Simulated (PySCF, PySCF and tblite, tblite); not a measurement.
**C₆H₁₀F₂: a path driven as ring inversion, and NMR exchange**

Aim: the barrier and rate of ring inversion in C₆H₁₀F₂ (`F[C@@H]1CCC[C@@H](F)C1`), and what it does to NMR lines.

Programs: PySCF 2.14.0 with density-fitted response routines of our own, and tblite 0.8.0. All values are computed, except where a source is named. Atoms count from 0 throughout.

## (1) The molecule as given

18 atoms, charge 0, multiplicity 1; geometry from: force field or distance geometry start.

Bonds of the start (Å): C1–C2 1.53, C1–C7 1.51, C1–H8 1.11, C2–C3 1.54, C2–H10 1.09, C2–H9 1.09, C3–C4 1.51, C3–H11 1.09, C3–H12 1.11, C4–C5 1.53, C4–H13 1.10, C4–H14 1.10, C5–C7 1.53, C5–F6 1.36, C5–H15 1.08, C7–H16 1.09, C7–H17 1.09, F0–C1 1.36.

## (2) GFN2-xTB relaxation, start minimum

Job settings and geometry (Å):

```
{"job": {"xc": "GFN2-xTB", "basis": "xTB", "kind": "relax"}, "charge": 0, "multiplicity": 1}
F      1.820000    -0.652000    -1.042100
C      1.453500    -0.133000     0.162300
C      0.516500    -1.124200     0.849300
C     -0.814200    -1.231500     0.078000
C     -1.453400     0.124600    -0.132200
C     -0.493200     1.089000    -0.822800
F     -1.076600     2.319200    -0.883800
C      0.825500     1.226800    -0.049400
H      2.381000    -0.037600     0.760900
H      0.972300    -2.110600     0.901400
H      0.306400    -0.796000     1.872200
H     -0.639200    -1.725800    -0.880200
H     -1.508100    -1.882300     0.653100
H     -2.354900     0.022800    -0.749200
H     -1.779600     0.559800     0.820700
H     -0.298700     0.769300    -1.837600
H      1.499200     1.872400    -0.617400
H      0.634700     1.715600     0.905400
```

Command:

```bash
> OMP_NUM_THREADS=1 python ens_run.py task.json out
```

The driver reads the study from task.json and runs its stages one after another.

Standard output:

```text
step      E/eV     max force
  0    -746.63701    0.976
  1    -746.67656    0.245
  2    -746.68071    0.115
  3    -746.68320    0.091
  4    -746.68487    0.100
  5    -746.68675    0.108
  6    -746.68784    0.074
  7    -746.68858    0.077
  8    -746.68926    0.073
  9    -746.69024    0.088
 10    -746.69145    0.098
 11    -746.69262    0.077
 12    -746.69350    0.061
 13    -746.69416    0.058
 14    -746.69476    0.063
 15    -746.69532    0.054
 16    -746.69580    0.046
 17    -746.69617    0.041
 18    -746.69641    0.027
 19    -746.69655    0.023
 20    -746.69667    0.024
 21    -746.69679    0.030
 22    -746.69692    0.030
 23    -746.69703    0.029
 24    -746.69713    0.023
 25    -746.69721    0.024
 26    -746.69729    0.018
 27    -746.69734    0.017
 28    -746.69738    0.014
 29    -746.69741    0.015
 30    -746.69744    0.012
 31    -746.69746    0.011
 32    -746.69747    0.009
 33    -746.69748    0.010
 34    -746.69750    0.010
 35    -746.69752    0.009
 36    -746.69753    0.008
 37    -746.69755    0.009
 38    -746.69756    0.011
 39    -746.69759    0.011
 40    -746.69761    0.011
 41    -746.69763    0.011
 42    -746.69765    0.010
 43    -746.69766    0.009
 44    -746.69767    0.005
 45    -746.69767    0.004
 46    -746.69767    0.003
 47    -746.69768    0.004
 48    -746.69768    0.002
```

Gain 0.061 eV; displacement 0.05 Å root mean square.

## (3) Relaxed scan, ring torsion 3 driven

Job settings and geometry (Å):

```
{"job": {"xc": "GFN2-xTB", "basis": "xTB", "coordinate": [["t", [3, 4, 5, 7], 1.0]], "kind": "drive"}, "charge": 0, "multiplicity": 1}
F      1.845514    -0.666787    -1.040020
C      1.449701    -0.143230     0.180212
C      0.490838    -1.121093     0.852410
C     -0.811906    -1.233514     0.063426
C     -1.461654     0.136511    -0.100759
C     -0.499417     1.071075    -0.822721
F     -1.082484     2.319213    -0.957671
C      0.808839     1.220744    -0.051806
H      2.373996    -0.037659     0.763556
H      0.970880    -2.098636     0.919874
H      0.291729    -0.764657     1.864184
H     -0.595852    -1.652420    -0.921271
H     -1.495399    -1.910510     0.577132
H     -2.387209     0.056532    -0.672783
H     -1.702267     0.562422     0.876068
H     -0.304020     0.717765    -1.842951
H      1.492681     1.861476    -0.611305
H      0.607271     1.689086     0.912770
```

Standard output:

```text
point  coordinate     E/eV
  0    -46.800     -746.65378
  1    -33.900     -746.55448
  2    -20.700     -746.43979
  3     -6.200     -746.38917
  4      6.800     -746.51369
  5     19.800     -746.53378
  6     32.500     -746.52825
  7     45.300     -746.47922
  8     59.300     -746.48911
```

The highest point is number 3, 6.1 kcal/mol above the first.

## (4) Relaxed scan, ring torsion 0 driven

Job settings and geometry (Å):

```
{"job": {"xc": "GFN2-xTB", "basis": "xTB", "coordinate": [["t", [7, 1, 2, 3], 1.0]], "kind": "drive"}, "charge": 0, "multiplicity": 1}
F      1.584963    -0.907715    -1.143879
C      1.419257    -0.174615     0.022095
C      0.498210    -0.927566     0.972128
C     -0.864400    -1.208566     0.324679
C     -1.256315    -0.125447    -0.689288
C     -0.675408     1.228612    -0.305967
F     -1.111702     1.578576     0.963578
C      0.854548     1.204722    -0.324672
H      2.428618    -0.079933     0.442292
H      0.965244    -1.864992     1.275817
H      0.373676    -0.304282     1.858264
H     -0.838087    -2.170849    -0.187143
H     -1.617402    -1.267069     1.110959
H     -0.866434    -0.373936    -1.676965
H     -2.342493    -0.056278    -0.757562
H     -1.053728     2.021560    -0.963609
H      1.209848     1.486511    -1.316529
H      1.222165     1.938268     0.393840
```

Standard output:

```text
point  coordinate     E/eV
  0     50.800     -746.45870
  1     37.800     -746.38891
  2     24.100     -746.53594
  3     11.200     -746.52106
  4     -2.000     -746.50285
  5    -15.300     -746.50844
  6    -28.200     -746.51585
  7    -40.900     -746.49949
  8    -54.000     -746.45937
```

The highest point is number 1, 1.6 kcal/mol above the first.

## (5) Relaxed scan, ring torsion 4 driven

Job settings and geometry (Å):

```
{"job": {"xc": "GFN2-xTB", "basis": "xTB", "coordinate": [["t", [4, 5, 7, 1], 1.0]], "kind": "drive"}, "charge": 0, "multiplicity": 1}
F      2.419258    -0.007564    -0.729699
C      1.472255     0.058764     0.280264
C      0.676342    -1.250266     0.289348
C     -0.762760    -1.000082     0.728700
C     -1.492917    -0.123821    -0.294153
C     -0.555817     0.922108    -0.908714
F     -1.281295     2.065916    -1.192790
C      0.581696     1.277617     0.041079
H      2.049207     0.190390     1.203919
H      0.682631    -1.659089    -0.723019
H      1.157521    -1.976706     0.944900
H     -1.286885    -1.950314     0.833067
H     -0.758138    -0.519065     1.708433
H     -1.913855    -0.743038    -1.087257
H     -2.318474     0.402510     0.187732
H     -0.148278     0.589258    -1.871038
H      1.182358     2.080884    -0.388732
H      0.167036     1.630183     0.985692
```

Standard output:

```text
point  coordinate     E/eV
  0     51.500     -746.48468
  1     38.200     -746.42231
  2     24.500     -746.36821
  3     10.600     -746.35187
  4     -3.400     -746.39174
  5    -17.200     -746.48538
  6    -30.600     -746.58864
  7    -43.600     -746.67035
  8    -56.300     -746.69500
```

The highest point is number 3, 3.1 kcal/mol above the first.

## (6) Nudged elastic band, leg 1

Job settings and geometry (Å):

```
{"job": {"xc": "GFN2-xTB", "basis": "xTB", "kind": "neb"}, "charge": 0, "multiplicity": 1}
F      1.845514    -0.666787    -1.040020
C      1.449701    -0.143230     0.180212
C      0.490838    -1.121093     0.852410
C     -0.811906    -1.233514     0.063426
C     -1.461654     0.136511    -0.100759
C     -0.499417     1.071075    -0.822721
F     -1.082484     2.319213    -0.957671
C      0.808839     1.220744    -0.051806
H      2.373996    -0.037659     0.763556
H      0.970880    -2.098636     0.919874
H      0.291729    -0.764657     1.864184
H     -0.595852    -1.652420    -0.921271
H     -1.495399    -1.910510     0.577132
H     -2.387209     0.056532    -0.672783
H     -1.702267     0.562422     0.876068
H     -0.304020     0.717765    -1.842951
H      1.492681     1.861476    -0.611305
H      0.607271     1.689086     0.912770
```

Standard output:

```text
image   E - E0 / eV
  0       0.0000
  1       0.0743
  2       0.2317
  3       0.3261
  4       0.2601
  5       0.1833
  6       0.1597
```

The highest point is number 3, 7.5 kcal/mol above the first.

## (7) Saddle search, leg 1

Job settings and geometry (Å):

```
{"job": {"xc": "GFN2-xTB", "basis": "xTB", "kind": "saddle"}, "charge": 0, "multiplicity": 1}
F      2.020770    -0.957201    -0.743056
C      1.462933    -0.181840     0.266855
C      0.407630    -1.018693     0.970625
C     -0.727659    -1.280664    -0.010090
C     -1.491178     0.011870    -0.269048
C     -0.602903     1.231542    -0.563602
F     -1.039875     2.262029     0.266124
C      0.918501     1.106697    -0.356605
H      2.302800     0.046757     0.934918
H      0.859932    -1.955297     1.299148
H      0.044876    -0.477056     1.844983
H     -0.309286    -1.671433    -0.939265
H     -1.415072    -2.027012     0.389668
H     -2.193356    -0.132897    -1.091010
H     -2.074715     0.257650     0.621344
H     -0.794842     1.606209    -1.576004
H      1.421201     1.229894    -1.317293
H      1.210242     1.949444     0.272307
```

Standard output:

```text
step      E/eV     max force
  0    -746.37154   0.0127
  1    -746.37305   0.0762
  2    -746.37177   0.0139
  3    -746.37277   0.0167
  4    -746.37353   0.0169
  5    -746.37396   0.0159
  6    -746.37412   0.0067
  7    -746.37413   0.0014
lowest wavenumbers (cm-1): -114.3 55.6 248.1 323.8 354.5 396.5
```

Point group C1; 1 imaginary mode, 114i cm⁻¹, carried by F6, C7, H17, F0. Steps downhill from it reached both ends.

## (8) Nudged elastic band, leg 3

Job settings and geometry (Å):

```
{"job": {"xc": "GFN2-xTB", "basis": "xTB", "kind": "neb"}, "charge": 0, "multiplicity": 1}
F      1.584963    -0.907715    -1.143879
C      1.419257    -0.174615     0.022095
C      0.498210    -0.927566     0.972128
C     -0.864400    -1.208566     0.324679
C     -1.256315    -0.125447    -0.689288
C     -0.675408     1.228612    -0.305967
F     -1.111702     1.578576     0.963578
C      0.854548     1.204722    -0.324672
H      2.428618    -0.079933     0.442292
H      0.965244    -1.864992     1.275817
H      0.373676    -0.304282     1.858264
H     -0.838087    -2.170849    -0.187143
H     -1.617402    -1.267069     1.110959
H     -0.866434    -0.373936    -1.676965
H     -2.342493    -0.056278    -0.757562
H     -1.053728     2.021560    -0.963609
H      1.209848     1.486511    -1.316529
H      1.222165     1.938268     0.393840
```

Standard output:

```text
image   E - E0 / eV
  0       0.0000
  1       0.0217
  2       0.0481
  3       0.0443
  4       0.0231
  5      -0.0184
  6      -0.0447
```

The highest point is number 2, 1.1 kcal/mol above the first.

## (9) Saddle search, leg 3

Job settings and geometry (Å):

```
{"job": {"xc": "GFN2-xTB", "basis": "xTB", "kind": "saddle"}, "charge": 0, "multiplicity": 1}
F      1.776525    -0.802676    -1.102648
C      1.434663    -0.125953     0.062019
C      0.534238    -1.023095     0.907407
C     -0.912518    -1.147919     0.395067
C     -1.235786    -0.145065    -0.712068
C     -0.697281     1.227745    -0.338690
F     -1.163040     1.580082     0.919185
C      0.829694     1.227172    -0.327428
H      2.387961     0.028024     0.585240
H      1.002218    -2.008802     0.938972
H      0.534868    -0.620699     1.920485
H     -1.099363    -2.154291     0.020295
H     -1.593697    -0.972721     1.228749
H     -0.769623    -0.443946    -1.651366
H     -2.315791    -0.100296    -0.859238
H     -1.075908     2.008527    -1.010425
H      1.188481     1.468490    -1.329595
H      1.174360     2.005423     0.354037
```

Standard output:

```text
step      E/eV     max force
  0    -746.44509   0.0535
  1    -746.45617   0.0951
  2    -746.46091   0.1927
  3    -746.45959   0.0459
  4    -746.46295   0.0619
  5    -746.46523   0.0720
  6    -746.46670   0.0464
  7    -746.46609   0.0966
  8    -746.46710   0.0216
  9    -746.46685   0.0342
 10    -746.46628   0.0186
 11    -746.46613   0.0091
 12    -746.46613   0.0014
lowest wavenumbers (cm-1): -74.4 131.2 189.7 293.0 313.8 387.4
```

Point group C1; 1 imaginary mode, 74i cm⁻¹, carried by F6, C2, C3, H10. Steps downhill from it reached both ends.

## (10) Nudged elastic band, leg 5

Job settings and geometry (Å):

```
{"job": {"xc": "GFN2-xTB", "basis": "xTB", "kind": "neb"}, "charge": 0, "multiplicity": 1}
F      2.425522    -0.014769    -0.724572
C      1.473642     0.057231     0.280283
C      0.674536    -1.249609     0.289799
C     -0.762714    -0.994337     0.732003
C     -1.492294    -0.119546    -0.292549
C     -0.552430     0.919647    -0.914420
F     -1.274400     2.064258    -1.204383
C      0.586806     1.277264     0.032645
H      2.045756     0.190571     1.206753
H      0.677480    -1.657516    -0.722909
H      1.155232    -1.977851     0.943590
H     -1.289534    -1.942481     0.841049
H     -0.754180    -0.509782     1.709944
H     -1.918046    -0.740517    -1.081710
H     -2.314202     0.412583     0.189149
H     -0.147053     0.579917    -1.875292
H      1.190024     2.075834    -0.402428
H      0.172986     1.637469     0.974788
```

Standard output:

```text
image   E - E0 / eV
  0       0.0000
  1       0.0133
  2       0.0107
  3       0.0850
  4       0.1637
  5      -0.0076
  6      -0.1810
```

The highest point is number 4, 3.8 kcal/mol above the first.

## (11) Saddle search, leg 5

Job settings and geometry (Å):

```
{"job": {"xc": "GFN2-xTB", "basis": "xTB", "kind": "saddle"}, "charge": 0, "multiplicity": 1}
F      2.634605    -0.168294    -0.336617
C      1.456322     0.023578     0.371045
C      0.667237    -1.279237     0.350111
C     -0.780437    -1.000770     0.726914
C     -1.432675    -0.235584    -0.415732
C     -0.704945     1.069636    -0.755007
F     -1.449984     2.121351    -0.230779
C      0.730494     1.241948    -0.223859
H      1.779137     0.250064     1.395178
H      0.712656    -1.700657    -0.656330
H      1.129631    -1.991748     1.034406
H     -1.315582    -1.936939     0.890015
H     -0.821414    -0.419921     1.649820
H     -1.449352    -0.873407    -1.301388
H     -2.464318     0.018854    -0.167927
H     -0.732893     1.234666    -1.838766
H      1.361443     1.624246    -1.028372
H      0.680075     2.022212     0.537287
```

Standard output:

```text
step      E/eV     max force
  0    -746.35296   0.0197
  1    -746.35557   0.0537
  2    -746.35410   0.0150
  3    -746.35561   0.0261
  4    -746.35711   0.0283
  5    -746.35863   0.0316
  6    -746.36024   0.0151
  7    -746.36230   0.0472
  8    -746.36115   0.0066
  9    -746.36240   0.0151
 10    -746.36369   0.0195
 11    -746.36503   0.0104
 12    -746.36683   0.0326
 13    -746.36578   0.0064
 14    -746.36682   0.0104
 15    -746.36786   0.0132
 16    -746.36888   0.0085
 17    -746.37021   0.0207
 18    -746.37144   0.0262
 19    -746.37250   0.0273
 20    -746.37334   0.0266
 21    -746.37401   0.0250
 22    -746.37412   0.0105
 23    -746.37413   0.0017
lowest wavenumbers (cm-1): -114.3 55.5 248.2 323.8 354.6 396.3
```

Point group C1; 1 imaginary mode, 114i cm⁻¹, carried by F0, C7, H16, F6. It was not shown to link both ends.

## (12) Saddle search, leg 5

Job settings and geometry (Å):

```
{"job": {"xc": "GFN2-xTB", "basis": "xTB", "kind": "saddle"}, "charge": 0, "multiplicity": 1}
F      2.651796    -0.149495    -0.294567
C      1.454638     0.033001     0.383189
C      0.675424    -1.273837     0.339773
C     -0.775160    -1.014424     0.718537
C     -1.438785    -0.235348    -0.407763
C     -0.708622     1.067873    -0.750939
F     -1.447618     2.120790    -0.219359
C      0.731348     1.242604    -0.231156
H      1.749108     0.260367     1.415816
H      0.726323    -1.678824    -0.672897
H      1.141649    -1.993257     1.013623
H     -1.300541    -1.958551     0.862988
H     -0.823157    -0.452795     1.652494
H     -1.473796    -0.868798    -1.295903
H     -2.465223     0.023492    -0.141963
H     -0.745172     1.236020    -1.833985
H      1.358051     1.600422    -1.049801
H      0.689737     2.040759     0.511915
```

Standard output:

```text
step      E/eV     max force
  0    -746.35187   0.0587
  1    -746.35436   0.0714
  2    -746.35662   0.1179
  3    -746.35920   0.1087
  4    -746.36162   0.1707
  5    -746.36565   0.1475
  6    -746.36858   0.0760
  7    -746.37078   0.1008
  8    -746.37269   0.1220
  9    -746.37367   0.0478
 10    -746.37299   0.1185
 11    -746.37407   0.0100
 12    -746.37412   0.0082
 13    -746.37413   0.0000
lowest wavenumbers (cm-1): -114.4 55.3 248.1 323.8 354.5 396.3
```

Point group C1; 1 imaginary mode, 114i cm⁻¹, carried by F0, C7, H16, F6. It was not shown to link both ends.

## (13) Shieldings, start: PBE0/pcSseg-1

Job settings and geometry (Å):

```
{"job": {"kind": "nmr", "xc": "PBE0", "basis": "pcSseg-1", "pop": false}, "charge": 0, "multiplicity": 1}
F      1.845514    -0.666787    -1.040020
C      1.449701    -0.143230     0.180212
C      0.490838    -1.121093     0.852410
C     -0.811906    -1.233514     0.063426
C     -1.461654     0.136511    -0.100759
C     -0.499417     1.071075    -0.822721
F     -1.082484     2.319213    -0.957671
C      0.808839     1.220744    -0.051806
H      2.373996    -0.037659     0.763556
H      0.970880    -2.098636     0.919874
H      0.291729    -0.764657     1.864184
H     -0.595852    -1.652420    -0.921271
H     -1.495399    -1.910510     0.577132
H     -2.387209     0.056532    -0.672783
H     -1.702267     0.562422     0.876068
H     -0.304020     0.717765    -1.842951
H      1.492681     1.861476    -0.611305
H      0.607271     1.689086     0.912770
```

Standard output:

```text
coarse grid: 14888 points
cycle   1  E = -433.6984861316  dE =  9.421e-01  |g| = 6.663e-01  |ddm| = 3.608e+00
cycle   2  E = -433.6527023116  dE =  4.578e-02  |g| = 8.989e-01  |ddm| = 1.150e+00
cycle   3  E = -433.7771703368  dE = -1.245e-01  |g| = 7.693e-02  |ddm| = 6.802e-01
cycle   4  E = -433.7780873206  dE = -9.170e-04  |g| = 3.792e-02  |ddm| = 7.858e-02
cycle   5  E = -433.7784040573  dE = -3.167e-04  |g| = 4.724e-03  |ddm| = 3.511e-02
cycle   6  E = -433.7784084361  dE = -4.379e-06  |g| = 1.421e-03  |ddm| = 5.480e-03
final grid: 144176 points
cycle   7  E = -433.8410343483  dE = -5.674e-05  |g| = 1.035e-02  |ddm| = 3.380e-02
cycle   8  E = -433.8410136436  dE =  2.070e-05  |g| = 1.481e-02  |ddm| = 1.995e-02
cycle   9  E = -433.8410589960  dE = -4.535e-05  |g| = 1.225e-03  |ddm| = 1.139e-02
cycle  10  E = -433.8410592345  dE = -2.384e-07  |g| = 3.335e-04  |ddm| = 1.206e-03
cycle  11  E = -433.8410592523  dE = -1.780e-08  |g| = 5.351e-05  |ddm| = 2.686e-04
cycle  12  E = -433.8410592528  dE = -5.834e-10  |g| = 1.452e-05  |ddm| = 6.226e-05
converged SCF energy = -433.8410592528

GIAO shielding tensors (ppm)
atom      isotropic    diamagn.    paramagn.     s11        s22        s33       span
  0 F      386.536     475.998     -89.462    328.059    409.252    422.298     94.239
  1 C       94.708     242.983    -148.275     61.910     78.724    143.490     81.580
  2 C      152.854     248.566     -95.711    143.638    153.432    161.493     17.855
  3 C      165.153     247.508     -82.355    153.245    167.349    174.864     21.619
  4 C      150.028     248.023     -97.995    141.031    150.962    158.091     17.060
  5 C       95.459     243.277    -147.818     55.859     75.581    154.936     99.076
  6 F      378.337     471.149     -92.812    350.801    380.154    404.057     53.256
  7 C      144.858     249.036    -104.178    132.207    145.718    156.649     24.442
  8 H       26.549      29.163      -2.614     23.514     25.583     30.549      7.035
  9 H       29.702      29.403       0.298     25.527     27.387     36.192     10.665
 10 H       30.581      30.757      -0.176     27.384     27.986     36.372      8.988
 11 H       29.881      30.464      -0.584     26.422     28.033     35.187      8.764
 12 H       30.053      29.390       0.663     24.528     27.980     37.650     13.122
 13 H       29.455      29.402       0.053     25.139     27.712     35.513     10.374
 14 H       30.342      30.523      -0.181     27.300     28.742     34.984      7.684
 15 H       26.700      29.972      -3.272     23.466     27.989     28.646      5.180
 16 H       29.071      29.248      -0.176     25.448     27.452     34.315      8.867
 17 H       30.320      30.583      -0.263     28.005     28.043     34.912      6.906
```

Wall time 30 s (1 thread of AMD EPYC 7R43, shared host); peak memory 0.84 GiB.

Key values: HOMO -8.59 eV, LUMO 1.16 eV; dipole 2.17 D.

(Part 1 of 2 ends here.)
